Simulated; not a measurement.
**H6Os: what a guessed cell relaxes into**

Where does this trial cell of H6Os go when cell and atoms are let free?

Program: an electronic-structure code. Level of theory: DFT PBE, scalar-relativistic, plane waves, PAW. These are calculated values, not measurements.

## Step 1: The structure to begin with

Symmetry: P4/mmm, No. 123, tetragonal system. The conventional cell has a = 3.777 Å, b = 3.777 Å, c = 5.143 Å, α = 90.00°, β = 90.00°, γ = 90.00°. H (site symmetry m2m) has 2 H at 1.51 Å and 1 Os at 1.60 Å as nearest neighbours. H (site symmetry mmm) has 12 H at 2.67 to 2.91 Å as nearest neighbours. Os (site symmetry 4/mmm) has 4 H at 1.60 Å as nearest neighbours.

Structure file:

```xyz
7
Lattice="3.7774 0.0000 0.0000 0.0000 3.7774 0.0000 0.0000 0.0000 5.1432" Properties=species:S:1:pos:R:3 pbc="T T T"
H     1.1320    1.1320    2.5716
H     2.6455    2.6455    2.5716
H     2.6455    1.1320    2.5716
H     1.1320    2.6455    2.5716
H     0.0000    1.8887    0.0000
H     1.8887    0.0000    0.0000
Os    0.0000    0.0000    2.5716
```

A structure generator made this guess: random cell by space group and Wyckoff sites (P4/mmm, No. 123). Its size is a rough estimate.

## Step 2: A first look at the guess

Contents of input.yaml:

```yaml
crystal:
  lattice:
    - [3.77744558, 0.0, 0.0]
    - [0.0, 3.77744558, 0.0]
    - [0.0, 0.0, 5.14324827]
  atoms:
    - { symbol: H, position: [0.29966746, 0.29966746, 0.5] }
    - { symbol: H, position: [0.70033254, 0.70033254, 0.5] }
    - { symbol: H, position: [0.70033254, 0.29966746, 0.5] }
    - { symbol: H, position: [0.29966746, 0.70033254, 0.5] }
    - { symbol: H, position: [0.0, 0.5, 0.0] }
    - { symbol: H, position: [0.5, 0.0, 0.0] }
    - { symbol: Os, position: [0.0, 0.0, 0.5] }
basis:
  ecutwfc: 420
kpoints:
  mp_grid: { grid: [4, 4, 4] }
hamiltonian:
  xc: pbe
scf:
  occupations: { method: gaussian, width: 0.1 }
  lower_state_search: "off"
output:
  forces: true
  stress: true
  eigenvalues: true
```

The run is started by

```bash
dft run input.yaml --threads 1 --pin off --max-ram 2048MiB --backend cpu --events-out ev --progress --plain --runs-dir out
```

What it wrote (excerpt; [...] marks lines left out):

```text
Warning: RAYON_NUM_THREADS=1 ignored (pool sized by the plan → 1); use --threads N
[...]
Pseudopotentials: kind: paw
Pseudopotential: H, paw, valence charge 1, recommended cutoff 420 eV (normal), H.paw
Pseudopotential: Os, paw, valence charge 16, recommended cutoff 420 eV (normal), Os.paw
Functional definition: PBE
[...]
Crystal: 7 atoms, lattice volume = 73.389 Å³
Basis set: ecut = 420 eV, 1465 PW (Γ), exchange–correlation on 54×54×72 points (8 copies of the dense FFT grid, shifted against one another)
Bands: 18, of which v1, the nominal top of the filled ones, is band 11 counted from 1 (10 counted from 0)
Symmetry: 16 space group operations
Space group: P4/mmm (ITA 123), of the structure as read, at distance tolerance 4.2e-5 Å
[...]
  atom   2  H     -1.56046236    -1.56046236     0.00000000
  atom   3  H     -1.56046236     1.56046236     0.00000000
  atom   4  H      1.56046236    -1.56046236     0.00000000
  atom   5  H      0.00000000     0.00000000     0.00000000
  atom   6  H      0.00000000     0.00000000     0.00000000
  atom   7  Os     0.00000000    -0.00000000     0.00000000
[...]
--- Stress (GPa, compression-positive) ---
        4.999229       0.000000       0.000000
        0.000000       4.999229       0.000000
        0.000000       0.000000     -16.222050
  P = ⅓ Tr σ = -2.0745 GPa (-20.745 kbar)
--- Band table (eV; the first three rows and the last of 18) ---
  k-point 0: bands = ["-82.9348", "-42.5185", "-42.5185", "-42.3518", "-6.8511", "-1.6983", "-1.1901", "0.2159", "1.8930", "1.8930", "2.0078", "2.0078", "3.1748", "3.5607", "5.1548", "9.2935", "12.9588", "12.9588"]
[...]
```

It took 2.1 s on 1 thread of Intel Xeon Platinum 8259CL at 2.50GHz (Skylake/Cascade Lake), shared host; peak memory 0.4 GiB.

Read-out: pressure -2.1 GPa, largest force 2.21 eV/Å, gap on this mesh none (metal). A guess like this is first relaxed loosely on the coarse mesh.

[end of part 1 of 4]
